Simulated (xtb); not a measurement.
# GFN2-xTB (ALPB ch2cl2, surface grid normal) run of C3H2F4 (SMILES FC1C(F)C1(F)F)

Wanted: energy and gradient of C3H2F4. 

Program for the calculation: xtb 6.7.1 later snapshot.

3 further runs of the same task are left out: 3 set aside as unsound or not needed.

## 1. Starting point

C3H2F4: 9 atoms, total charge 0, spin state singlet. SMILES: `FC1C(F)C1(F)F`. Geometry: optimised at GFN2-xTB.

Bond lengths: F1–C2 1.349 Å, C2–C3 1.512 Å, C3–F4 1.349 Å, C2–C5 1.504 Å, C3–C5 1.504 Å, C5–F6 1.339 Å, C5–F7 1.339 Å, C2–H8 1.085 Å, C3–H9 1.085 Å. Some angles: F1–C2–C3 118.2°, F1–C2–C5 120.0°, C3–C2–C5 59.8°, C2–C3–F4 118.2°, C2–C3–C5 59.8°, F4–C3–C5 120.0°, C2–C5–C3 60.4°, C2–C5–F6 121.4°, C2–C5–F7 118.5°, C3–C5–F6 118.5°.

## 2. Energy and gradient at GFN2-xTB (ALPB ch2cl2, surface grid normal)

The input, xcontrol:

```
$gbsa
   gbsagrid=normal
$end
```

The input, struc.xyz:

```xyz
9

F     -0.890051    -0.469423     1.702501
C      0.056656    -0.475440     0.741610
C     -0.386705    -0.367305    -0.700333
F      0.243892    -1.125802    -1.620459
C      0.337698     0.775328    -0.044192
F     -0.335227     1.909185     0.187157
F      1.608044     1.063595    -0.352584
H      0.894704    -1.116813     0.991764
H     -1.440509    -0.239526    -0.922663
```

The run is started by

```
$ xtb struc.xyz --grad --alpb ch2cl2 --input xcontrol --chrg 0 --gfn 2 > struc.out 2> xtb.err
```

The program printed:

```text
* xtb version 6.7.1
   ID    Z sym.   atoms
    1    9 F      1, 4, 6, 7
    2    6 C      2, 3, 5
    3    1 H      8, 9

           -------------------------------------------------
          |                Calculation Setup                |
           -------------------------------------------------

          program call               : xtb struc.xyz --grad --alpb ch2cl2 --input xcontrol --chrg 0 --gfn 2
          coordinate file            : struc.xyz
          omp threads                :                     1

           -------------------------------------------------
          |                 G F N 2 - x T B                 |
           -------------------------------------------------

      * Hamiltonian:
        H0-scaling (s, p, d)           1.850000    2.230000    2.230000
        zeta-weighting                 0.500000
      * Dispersion:
        s8                             2.700000
        a1                             0.520000
        a2                             5.000000
        s9                             5.000000
      * Repulsion:
        kExp                           1.500000    1.000000
        rExp                           1.000000
      * Coulomb:
        alpha                          2.000000
        third order                    shell-resolved
        anisotropic                    true
        a3                             3.000000
        a5                             4.000000
        cn-shift                       1.200000
        cn-exp                         4.000000
        max-rad                        5.000000

      * Solvation model:               ALPB
        Solvent                        ch2cl2
        Parameter file                 internal GFN2-xTB/ALPB
        Dielectric constant                8.9300E+00
        Reference state                gsolv [1 M gas/solution]
        Free energy shift                  4.1487E-03 Eh       2.6033E+00 kcal/mol
        Temperature                        2.9815E+02 K
        Density                            1.3300E+00 kg/L
        Solvent mass                       8.4930E+01 g/mol
        Interaction kernel             P16
        Born radius scaling (c1)           1.5691E+00
        Born radii integrator          GBOBC
        Born offset                        0.0000E+00 a0       0.0000E+00 AA
        H-bond correction              false
        Ion screening                  false
        Surface tension                    1.0000E-05 Eh       1.5569E+01 dyn/cm
        Grid points                               230 per atom

          ...................................................
          :                      SETUP                      :
          :.................................................:
          :  # basis functions                  30          :
          :  # atomic orbitals                  30          :
          :  # shells                           16          :
          :  # electrons                        42          :
          :  max. iterations                   250          :
          :  Hamiltonian                  GFN2-xTB          :
          :  restarted?                      false          :
          :  GBSA solvation                   true          :
          :  PC potential                    false          :
          :  electronic temp.          300.0000000     K    :
          :  accuracy                    1.0000000          :
          :  -> integral cutoff          0.2500000E+02      :
          :  -> integral neglect         0.1000000E-07      :
          :  -> SCF convergence          0.1000000E-05 Eh   :
          :  -> wf. convergence          0.1000000E-03 e    :
          :  Broyden damping             0.4000000          :
          :  net charge                          0          :
          :  unpaired electrons                  0          :
          ...................................................

 iter      E             dE          RMSdq      gap      omega  full diag
   1    -26.4234084 -0.264234E+02  0.474E+00    9.42       0.0  T
   2    -26.4469872 -0.235788E-01  0.255E+00    9.05       1.0  T
   3    -26.4473595 -0.372312E-03  0.937E-01    9.16       1.0  T
   4    -26.4482312 -0.871711E-03  0.179E-01    9.23       1.0  T
   5    -26.4483105 -0.792856E-04  0.751E-02    9.22       1.0  T
   6    -26.4483112 -0.714380E-06  0.888E-03    9.22       3.8  T
   7    -26.4483114 -0.175404E-06  0.274E-03    9.22      12.2  T
   8    -26.4483114 -0.367905E-07  0.491E-04    9.22      67.9  T
   9    -26.4483114 -0.188315E-09  0.987E-05    9.22     337.6  T

   *** convergence criteria satisfied after 9 iterations ***

         #    Occupation            Energy/Eh            Energy/eV
      -------------------------------------------------------------
         1        2.0000           -0.8883397             -24.1730
       ...           ...                  ...                  ...
        15        2.0000           -0.5583649             -15.1939
        16        2.0000           -0.5571879             -15.1619
        17        2.0000           -0.5492405             -14.9456
        18        2.0000           -0.5362605             -14.5924
        19        2.0000           -0.5192702             -14.1301
        20        2.0000           -0.4804440             -13.0735
        21        2.0000           -0.4698151             -12.7843 (HOMO)
        22                         -0.1308354              -3.5602 (LUMO)
        23                         -0.0795828              -2.1656
        24                         -0.0240066              -0.6533
        25                          0.0134490               0.3660
        26                          0.0795913               2.1658
       ...                                ...                  ...
        30                          0.2264174               6.1611
      -------------------------------------------------------------
                  HL-Gap            0.3389797 Eh            9.2241 eV
             Fermi-level           -0.3003252 Eh           -8.1723 eV

 SCC (total)                   0 d,  0 h,  0 min,  0.004 sec
 SCC setup                      ...        0 min,  0.000 sec (  4.398%)
 Dispersion                     ...        0 min,  0.000 sec (  0.930%)
 classical contributions        ...        0 min,  0.000 sec (  0.153%)
 integral evaluation            ...        0 min,  0.001 sec ( 13.644%)
 iterations                     ...        0 min,  0.002 sec ( 51.760%)
 molecular gradient             ...        0 min,  0.001 sec ( 27.461%)
 printout                       ...        0 min,  0.000 sec (  1.339%)

         :::::::::::::::::::::::::::::::::::::::::::::::::::::
         ::                     SUMMARY                     ::
         :::::::::::::::::::::::::::::::::::::::::::::::::::::
         :: total energy             -26.325111700814 Eh    ::
         :: w/o Gsasa/hb/shift       -26.324556233629 Eh    ::
         :: gradient norm              0.005506666652 Eh/a0 ::
         :: HOMO-LUMO gap              9.224106361085 eV    ::
         ::.................................................::
         :: SCC energy               -26.448309501242 Eh    ::
         :: -> isotropic ES            0.050009946063 Eh    ::
         :: -> anisotropic ES          0.002436513973 Eh    ::
         :: -> anisotropic XC         -0.019146058108 Eh    ::
         :: -> dispersion             -0.004156019147 Eh    ::
         :: -> Gsolv                  -0.004150396947 Eh    ::
         ::    -> Gelec               -0.003594929762 Eh    ::
         ::    -> Gsasa               -0.004704164546 Eh    ::
         ::    -> Ghb                  0.000000000000 Eh    ::
         ::    -> Gshift               0.004148697361 Eh    ::
         :: repulsion energy           0.123197800429 Eh    ::
         :: add. restraining           0.000000000000 Eh    ::
         :: total charge              -0.000000000000 e     ::
         :::::::::::::::::::::::::::::::::::::::::::::::::::::

           -------------------------------------------------
          |                Property Printout                |
           -------------------------------------------------

    * Orbital Energies and Occupations

         #    Occupation            Energy/Eh            Energy/eV
      -------------------------------------------------------------
         1        2.0000           -0.8883397             -24.1730
       ...           ...                  ...                  ...
         9        2.0000           -0.6252953             -17.0152
        10        2.0000           -0.6158042             -16.7569
        11        2.0000           -0.6007455             -16.3471
        12        2.0000           -0.5966020             -16.2344
        13        2.0000           -0.5822252             -15.8432
        14        2.0000           -0.5584363             -15.1958
        15        2.0000           -0.5583649             -15.1939
        16        2.0000           -0.5571879             -15.1619
        17        2.0000           -0.5492405             -14.9456
        18        2.0000           -0.5362605             -14.5924
        19        2.0000           -0.5192702             -14.1301
        20        2.0000           -0.4804440             -13.0735
        21        2.0000           -0.4698151             -12.7843 (HOMO)
        22                         -0.1308354              -3.5602 (LUMO)
        23                         -0.0795828              -2.1656
        24                         -0.0240066              -0.6533
        25                          0.0134490               0.3660
        26                          0.0795913               2.1658
        27                          0.1913488               5.2069
        28                          0.2127472               5.7891
        29                          0.2155169               5.8645
        30                          0.2264174               6.1611
      -------------------------------------------------------------
                  HL-Gap            0.3389797 Eh            9.2241 eV
             Fermi-level           -0.3003252 Eh           -8.1723 eV

     #   Z          covCN         q      C6AA      α(0)
     1   9          0.784    -0.206    11.295     3.970
     2   6          3.662     0.120    18.875     6.233
     3   6          3.662     0.120    18.875     6.233
     4   9          0.784    -0.206    11.295     3.970
     5   6          3.522     0.330    16.739     6.029
     6   9          0.786    -0.195    11.185     3.950
     7   9          0.786    -0.195    11.185     3.950
     8   1          0.925     0.116     1.647     2.007
     9   1          0.925     0.116     1.647     2.007

 Mol. C6AA /au·bohr⁶  :        817.164587
 Mol. C8AA /au·bohr⁸  :      17529.489676
 Mol. α(0) /au        :         38.347779

Wiberg/Mayer (AO) data.
largest (>0.10) Wiberg bond orders for each atom

 ---------------------------------------------------------------------------
     #   Z sym  total        # sym  WBO       # sym  WBO       # sym  WBO
 ---------------------------------------------------------------------------
     1   9      1.060 --     2      0.966
     2   6      3.854 --     1      0.966     8      0.948     3      0.923
                             5      0.918
     3   6      3.854 --     4      0.966     9      0.948     2      0.923
                             5      0.918
     4   9      1.060 --     3      0.966
     5   6      3.823 --     6      0.961     7      0.961     2      0.918
                             3      0.918
     6   9      1.083 --     5      0.961
     7   9      1.083 --     5      0.961
     8   1      0.987 --     2      0.948
     9   1      0.987 --     3      0.948
 ---------------------------------------------------------------------------

Topologies differ in total number of bonds
Writing topology from bond orders to xtbtopo.mol

molecular dipole:
                 x           y           z       tot (Debye)
 q only:       -0.202      -0.481       0.026
   full:       -0.212      -0.505       0.027       1.394
molecular quadrupole (traceless):
                xx          xy          yy          xz          yz          zz
 q only:        1.874      -1.146      -0.979       4.314      -1.783      -0.895
  q+dip:        2.144      -1.090      -1.022       7.100      -2.968      -1.122
   full:        2.160      -1.205      -1.112       6.319      -2.628      -1.049

           -------------------------------------------------
          | TOTAL ENERGY              -26.325111700814 Eh   |
          | GRADIENT NORM               0.005506666652 Eh/α |
          | HOMO-LUMO GAP               9.224106361085 eV   |
           -------------------------------------------------

------------------------------------------------------------------------
------------------------------------------------------------------------
 total:
 * wall-time:     0 d,  0 h,  0 min,  0.012 sec
 *  cpu-time:     0 d,  0 h,  0 min,  0.012 sec
 * ratio c/w:     1.000 speedup
 SCF:
 * wall-time:     0 d,  0 h,  0 min,  0.005 sec
 *  cpu-time:     0 d,  0 h,  0 min,  0.005 sec
 * ratio c/w:     1.000 speedup
```

Standard error:

```text
normal termination of xtb
```

Wall time 0.026 s (1 thread of Arm Neoverse V1, shared host).

## 3. Summary of results

Level: GFN2-xTB (ALPB ch2cl2, surface grid normal).

```
                      quantity          value
                  total energy   -26.32511 Eh
                 dipole moment         1.39 D
                   HOMO energy      -12.78 eV
                   LUMO energy       -3.56 eV
                 HOMO–LUMO gap        9.22 eV
             dispersion energy  -10.91 kJ/mol
    solvent term in the energy   -10.9 kJ/mol
      largest force on an atom     0.147 eV/Å
mean polarisability (D4 model)     38.3 bohr³
```
